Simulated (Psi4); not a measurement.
# UCAM-B3LYP/def2-TZVP run of GeH3O (SMILES [O][GeH3])

Aim: the vertical doublet–quartet gap of GeH3O at UCAM-B3LYP/def2-TZVP, from 2 runs. Input form: a Python script.

The results are computed with Psi4 1.11.

1 further run of the same task is left out (it didn't finish).

## Step 1: The molecule

The species is GeH3O (5 atoms), meant as a doublet with charge 0. As SMILES, `[O][GeH3]`. The coordinates come from a PBE0-D4/def2-TZVP relaxation.

Bond lengths: O1–Ge2 1.795 Å, Ge2–H3 1.536 Å, Ge2–H4 1.536 Å, Ge2–H5 1.537 Å. Angles: O1–Ge2–H3 109.7°, O1–Ge2–H4 109.7°, O1–Ge2–H5 102.4°, H3–Ge2–H4 111.5°, H3–Ge2–H5 111.6°, H4–Ge2–H5 111.6°.

## Step 2: The energy at UCAM-B3LYP/def2-TZVP

geh3o.xyz reads:

```xyz
5
GeH3O
O     -1.443900     0.418600     0.777300
Ge     0.072300    -0.056300    -0.056900
H     -0.162200    -0.091200    -1.574700
H      0.548000    -1.418100     0.471500
H      1.035700     1.073400     0.341400
```

calc.py reads:

```python
import psi4

psi4.set_memory('2200 MB')
psi4.set_num_threads(1)
psi4.set_output_file('geh3o.out', False)

with open('geh3o.xyz') as f:
    atoms = ''.join(f.readlines()[2:])
m = psi4.geometry('0 2\n' + atoms + 'symmetry c1')

options = {'basis': 'def2-TZVP', 'reference': 'uks', 'puream': True, 'e_convergence': 1e-09, 'd_convergence': 1e-08, 'scf_type': 'pk', 'dft_radial_points': 99, 'dft_spherical_points': 590, 'maxiter': 100}
psi4.set_options(options)

e = psi4.energy("CAM-B3LYP")
print('E =', round(e, 9))
```

Started as:

```console
$ python calc.py
```

geh3o.out:

```text
[...]
  Running in c1 symmetry.
[...]
  Nuclear repulsion =  113.909881399441815
[...]
  Multiplicity = 2
[...]
  Nalpha       = 22
  Nbeta        = 21
[...]
    Number of basis functions: 97
[...]
   @UKS iter   1: -2152.53471447023139   -2.08254e+00   3.14668e-02 ADIIS/DIIS
[...]
   @UKS iter  17: -2154.08112610999206   -7.73070e-12   9.98177e-09 DIIS
[...]
   @S^2 Observed:                7.539840011E-01
[...]
    Orbital Energies [Eh]
    ---------------------
    Alpha Occupied:
       1A   -398.831887     2A    -49.869245     3A    -44.392166
       4A    -44.391466     5A    -44.391217     6A    -19.250431
       7A     -6.315887     8A     -4.490676     9A     -4.488466
      10A     -4.487719    11A     -1.319146    12A     -1.313897
      13A     -1.312373    14A     -1.310400    15A     -1.310014
      16A     -1.047054    17A     -0.641875    18A     -0.495902
      19A     -0.453104    20A     -0.448419    21A     -0.412639
      22A     -0.381733
    Alpha Virtual:
      23A      0.038265    24A      0.064915    25A      0.094019
[...]
  @UKS Final Energy: -2154.08112610999206
   => Energetics <=
    Nuclear Repulsion Energy =            113.9098813994418151
    One-Electron Energy =               -3226.4359964359773585
    Two-Electron Energy =                1027.2715369526038103
    DFT Exchange-Correlation Energy =     -68.8265480260599958
    Empirical Dispersion Energy =           0.0000000000000000
    VV10 Nonlocal Energy =                  0.0000000000000000
    Total Energy =                      -2154.0811261099920557
[...]
 Multipole Moments:
 ------------------------------------------------------------------------------------
     Multipole            Electronic (a.u.)      Nuclear  (a.u.)        Total (a.u.)
 ------------------------------------------------------------------------------------
 L = 1.  Multiply by 2.5417464519 to convert [e a0] to [Debye]
 Dipole X            :          1.2017817           -0.5033161            0.6984656
 Dipole Y            :         -0.4895547            0.2688943           -0.2206604
 Dipole Z            :         -0.7347067            0.3491948           -0.3855119
 Magnitude           :                                                    0.8277467
[...]
```

On the terminal:

```text
E = -2154.08112611
```

It took 23 s on 1 thread of Intel Xeon 6975P-C (Granite Rapids), shared host; peak memory 1.1 GiB.

## Step 3: The quartet at the same level

job.py reads:

```python
import psi4

psi4.set_memory('2200 MB')
psi4.set_num_threads(1)
psi4.core.set_output_file('run.log', False)

mol = psi4.geometry("""
0 4
O
Ge 1 1.794514
H 2 1.536205 1 109.65341
H 2 1.536228 3 111.52875 1 121.65505
H 2 1.537207 3 111.61489 4 125.60154
symmetry c1
""")

psi4.set_options({
    'reference': 'uks',
    'puream': True,
    'e_convergence': 1e-09,
    'd_convergence': 1e-08,
    'scf_type': 'pk',
    'dft_radial_points': 99,
    'dft_spherical_points': 590,
    'maxiter': 100,
})

energy_value, wavefunction = psi4.energy('cam-b3lyp/def2-TZVP', molecule=mol, return_wfn=True)
psi4.oeprop(wavefunction, 'MAYER_INDICES', 'WIBERG_LOWDIN_INDICES', 'MULLIKEN_CHARGES', title='CAM-B3LYP')
print(f'cam-b3lyp/def2-TZVP energy: {energy_value:.10f} Eh')
```

Started as:

```console
$ python job.py
```

run.log:

```text
[...]
  Running in c1 symmetry.
[...]
  Nuclear repulsion =  113.909896385296889
[...]
  Multiplicity = 4
[...]
  Nalpha       = 23
  Nbeta        = 20
[...]
    Number of basis functions: 97
[...]
   @UKS iter   1: -2152.13975451012902   -1.68758e+00   3.24125e-02 DIIS/ADIIS
[...]
   @UKS iter  19: -2153.84092079895026   -1.27329e-11   9.45491e-09 DIIS
[...]
   @S^2 Observed:                3.763598172E+00
[...]
    Orbital Energies [Eh]
    ---------------------
    Alpha Occupied:
       1A   -398.817533     2A    -49.856485     3A    -44.379352
       4A    -44.378526     5A    -44.378405     6A    -19.390350
       7A     -6.303658     8A     -4.478521     9A     -4.475985
      10A     -4.475821    11A     -1.313424    12A     -1.301980
      13A     -1.301150    14A     -1.298589    15A     -1.297947
      16A     -1.171423    17A     -0.672484    18A     -0.588540
      19A     -0.588209    20A     -0.540680    21A     -0.434747
      22A     -0.432057    23A     -0.125515
    Alpha Virtual:
      24A      0.059914    25A      0.087827    26A      0.089561
[...]
  @UKS Final Energy: -2153.84092079895026
   => Energetics <=
    Nuclear Repulsion Energy =            113.9098963852968893
    One-Electron Energy =               -3225.7205233844142640
    Two-Electron Energy =                1026.7329749668758723
    DFT Exchange-Correlation Energy =     -68.7632687667094018
    Empirical Dispersion Energy =           0.0000000000000000
    VV10 Nonlocal Energy =                  0.0000000000000000
    Total Energy =                      -2153.8409207989507195
[...]
 Multipole Moments:
 ------------------------------------------------------------------------------------
     Multipole            Electronic (a.u.)      Nuclear  (a.u.)        Total (a.u.)
 ------------------------------------------------------------------------------------
 L = 1.  Multiply by 2.5417464519 to convert [e a0] to [Debye]
 Dipole X            :         -0.0280894            0.1024213            0.0743319
 Dipole Y            :         -0.0154475            0.0559965            0.0405490
 Dipole Z            :          0.3598284           -0.6587424           -0.2989140
 Magnitude           :                                                    0.3106751
[...]
  Mulliken Charges: (a.u.)
   Center  Symbol    Alpha    Beta     Spin     Total
       1     O     4.63974  3.09468  1.54505  0.26558
       2    GE    16.79763 15.72825  1.06938 -0.52587
       3     H     0.51972  0.39431  0.12541  0.08597
       4     H     0.51974  0.39429  0.12545  0.08598
       5     H     0.52319  0.38847  0.13471  0.08834
   Total alpha = 23.00000, Total beta = 20.00000, Total charge = -0.00000
  Mayer Bond Indices:
  Total Bond Index:
[...]
```

The script printed:

```text
cam-b3lyp/def2-TZVP energy: -2153.8409207990 Eh
```

It took 26 s on 1 thread of Intel Xeon 6975P-C (Granite Rapids), shared host; peak memory 1.1 GiB.

## Step 4: Summary of results

At UCAM-B3LYP/def2-TZVP:

| quantity | value |
| --- | --- |
| doublet: total energy | -2154.08113 Eh |
| doublet: dipole moment | 2.10 D |
| doublet: HOMO energy (highest over α and β) | -9.86 eV |
| doublet: LUMO energy (lowest over α and β) | -2.97 eV |
| doublet: ⟨S²⟩ | 0.754 |
| quartet: total energy | -2153.84092 Eh |
| quartet: dipole moment | 0.79 D |
| quartet: HOMO energy (highest over α and β) | -3.42 eV |
| quartet: ⟨S²⟩ | 3.764 |
| vertical energy of the quartet above the doublet | 6.536 eV |

At this shape the quartet lies 6.54 eV (151 kcal/mol) above the doublet. Mulliken charges (quartet) run from -0.53 on Ge2 to +0.27 on O1; they depend strongly on the basis.
